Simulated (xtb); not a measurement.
**GFN1-xTB run of C3H4ClSi− (SMILES CC#C[SiH-]Cl)**

Aim: the vertical ionisation energy of C3H4ClSi− at GFN1-xTB, from 2 runs. 

Program for the calculation: xtb 6.7.1.

7 further runs of the same task are left out: 2 that didn't finish, 5 set aside as unsound or not needed.

### 1 The structure to begin with

C3H4ClSi− has 9 atoms, charge -1, and is taken as a singlet. SMILES: `CC#C[SiH-]Cl`. Geometry: relaxed at GFN2-xTB.

Bond lengths: C1–C2 1.459 Å, C2–C3 1.209 Å, C3–Si4 1.863 Å, Si4–Cl5 2.314 Å, C1–H6 1.096 Å, C1–H7 1.094 Å, C1–H8 1.095 Å, Si4–H9 1.495 Å. Some angles: C1–C2–C3 177.6°, C2–C3–Si4 166.2°, C3–Si4–Cl5 98.0°, C2–C1–H6 110.7°, C2–C1–H7 110.4°, C2–C1–H8 110.8°, C3–Si4–H9 98.3°, Cl5–Si4–H9 94.0°, H6–C1–H7 108.3°, H6–C1–H8 108.3°.

### 2 Energy and forces at GFN1-xTB

File coord:

```
$coord
      0.350015072803     -3.087604617765     -1.947816305697  c
      0.298123193421     -0.885544559261     -0.288428898402  c
      0.165388830427      0.916252608786      1.108607831012  c
      0.766680786022      3.802960442242      3.032613587538  si
     -1.256648975615      6.691558001822      0.448205242239  cl
      2.300193536156     -3.662421510353     -2.339669914899  h
     -0.572964960987     -2.655065205099     -3.746514322899  h
     -0.635307025838     -4.687352268567     -1.079033617161  h
     -1.415480456390      3.567236005456      4.812017501008  h
$end
```

Command:

```sh
$ xtb --json --gfn 1 --grad -c -1 -- coord > xtb.out
```

What it wrote:

```text
* xtb version 6.7.1
[...]
          :  # basis functions                  40          :
[...]
          :  # electrons                        28          :
[...]
          :  Hamiltonian                  GFN1-xTB          :
[...]
          :  net charge                         -1          :
          :  unpaired electrons                  0          :
[...]
   *** convergence criteria satisfied after 11 iterations ***
[...]
         ::                     SUMMARY                     ::
         :::::::::::::::::::::::::::::::::::::::::::::::::::::
         :: total energy             -14.788322995919 Eh    ::
         :: gradient norm              0.044018713290 Eh/a0 ::
         :: HOMO-LUMO gap              2.867265840167 eV    ::
         ::.................................................::
         :: SCC energy               -14.979049586263 Eh    ::
         :: -> electrostatic           0.085358187480 Eh    ::
         :: repulsion energy           0.193983124509 Eh    ::
         :: dispersion energy         -0.003256534165 Eh    ::
         :: halogen bond corr.         0.000000000000 Eh    ::
         :: add. restraining           0.000000000000 Eh    ::
         :: total charge              -1.000000000000 e     ::
         :::::::::::::::::::::::::::::::::::::::::::::::::::::
[...]
        14        2.0000           -0.1872289              -5.0948 (HOMO)
        15                         -0.0818588              -2.2275 (LUMO)
[...]
     #   Z sym  total        # sym  WBO       # sym  WBO       # sym  WBO
 ---------------------------------------------------------------------------
     1   6      3.996 --     2      1.047     6      0.974     8      0.973
                             7      0.973
     2   6      3.973 --     3      2.711     1      1.047     4      0.161
     3   6      3.917 --     2      2.711     4      1.106
     4  14      3.286 --     3      1.106     5      1.003     9      0.991
                             2      0.161
     5  17      1.035 --     4      1.003
     6   1      1.013 --     1      0.974
     7   1      1.011 --     1      0.973
     8   1      1.012 --     1      0.973
     9   1      1.024 --     4      0.991
 ---------------------------------------------------------------------------
[...]
          | TOTAL ENERGY              -14.788322995919 Eh   |
          | GRADIENT NORM               0.044018713290 Eh/α |
          | HOMO-LUMO GAP               2.867265840167 eV   |
           -------------------------------------------------
[...]
```

Standard error:

```text
normal termination of xtb
```

Run time: 0.026 s. Hardware: 1 thread of Arm Neoverse V1, shared host.

### 3 Doublet neutral C3H4ClSi, same level

File geo.gen:

```
9 C
 C Si Cl H
   1  1      0.18522000     -1.63389000     -1.03074000
   2  1      0.15776000     -0.46861000     -0.15263000
   3  1      0.08752000      0.48486000      0.58665000
   4  2      0.40571000      2.01244000      1.60479000
   5  3     -0.66499000      3.54102000      0.23718000
   6  4      1.21721000     -1.93807000     -1.23810000
   7  4     -0.30320000     -1.40500000     -1.98257000
   8  4     -0.33619000     -2.48044000     -0.57100000
   9  4     -0.74904000      1.88770000      2.54641000
```

Command:

```sh
$ xtb geo.gen --chrg 0 --uhf 1 --grad --acc 0.1 --gfn 1 > out.txt 2> xtb.err
```

What it wrote:

```text
* xtb version 6.7.1
[...]
          :  # basis functions                  40          :
[...]
          :  # electrons                        27          :
[...]
          :  Hamiltonian                  GFN1-xTB          :
[...]
          :  net charge                          0          :
          :  unpaired electrons                  1          :
[...]
   *** convergence criteria satisfied after 12 iterations ***
[...]
         ::                     SUMMARY                     ::
         :::::::::::::::::::::::::::::::::::::::::::::::::::::
         :: total energy             -14.523162593125 Eh    ::
         :: gradient norm              0.086884055277 Eh/a0 ::
         :: HOMO-LUMO gap              2.923280253173 eV    ::
         ::.................................................::
         :: SCC energy               -14.713889183474 Eh    ::
         :: -> electrostatic           0.005692337652 Eh    ::
         :: repulsion energy           0.193983124513 Eh    ::
         :: dispersion energy         -0.003256534165 Eh    ::
         :: halogen bond corr.         0.000000000000 Eh    ::
         :: add. restraining           0.000000000000 Eh    ::
         :: total charge              -0.000000000000 e     ::
         :::::::::::::::::::::::::::::::::::::::::::::::::::::
[...]
        14        1.0000           -0.3581699              -9.7463 (HOMO)
        15                         -0.2507414              -6.8230 (LUMO)
[...]
     #   Z sym  total        # sym  WBO       # sym  WBO       # sym  WBO
 ---------------------------------------------------------------------------
     1   6      3.997 --     2      1.066     8      0.964     7      0.964
                             6      0.963
     2   6      3.972 --     3      2.672     1      1.066     4      0.177
     3   6      3.932 --     2      2.672     4      1.112
     4  14      3.414 --     5      1.163     3      1.112     9      0.931
                             2      0.177
     5  17      1.237 --     4      1.163
     6   1      1.004 --     1      0.963
     7   1      1.003 --     1      0.964
     8   1      1.004 --     1      0.964
     9   1      1.007 --     4      0.931
 ---------------------------------------------------------------------------
[...]
          | TOTAL ENERGY              -14.523162593125 Eh   |
          | GRADIENT NORM               0.086884055277 Eh/α |
          | HOMO-LUMO GAP               2.923280253173 eV   |
           -------------------------------------------------
[...]
```

Standard error:

```text
normal termination of xtb
```

It took 0.026 s on 1 thread of Arm Neoverse V1, shared host.

### 4 What came out

Level: GFN1-xTB.

| quantity | value |
| --- | --- |
| singlet C3H4ClSi−: total energy | -14.78832 Eh |
| singlet C3H4ClSi−: HOMO energy | -5.09 eV |
| singlet C3H4ClSi−: LUMO energy | -2.23 eV |
| singlet C3H4ClSi−: HOMO–LUMO gap | 2.87 eV |
| singlet C3H4ClSi−: dispersion energy | -8.55 kJ/mol |
| singlet C3H4ClSi−: largest force on an atom | 1.279 eV/Å |
| doublet neutral C3H4ClSi: total energy | -14.52316 Eh |
| doublet neutral C3H4ClSi: dipole moment | 4.54 D |
| doublet neutral C3H4ClSi: HOMO energy (partly filled) | -9.75 eV |
| doublet neutral C3H4ClSi: LUMO energy | -6.82 eV |
| doublet neutral C3H4ClSi: dispersion energy | -8.55 kJ/mol |
| doublet neutral C3H4ClSi: largest force on an atom | 3.129 eV/Å |
| vertical detachment energy (to the doublet neutral) | 7.215 eV |

**Reading.** Removing an electron at fixed nuclei costs 7.22 eV (166 kcal/mol). The largest force (singlet C3H4ClSi−) is 1.28 eV/Å: the shape isn't a stationary point for this species at this level. xTB total energies overstate such differences by several eV unless an empirical shift is taken off; none is applied here. Mulliken charges (doublet neutral C3H4ClSi) run from -0.25 on Cl5 to +0.32 on Si4.
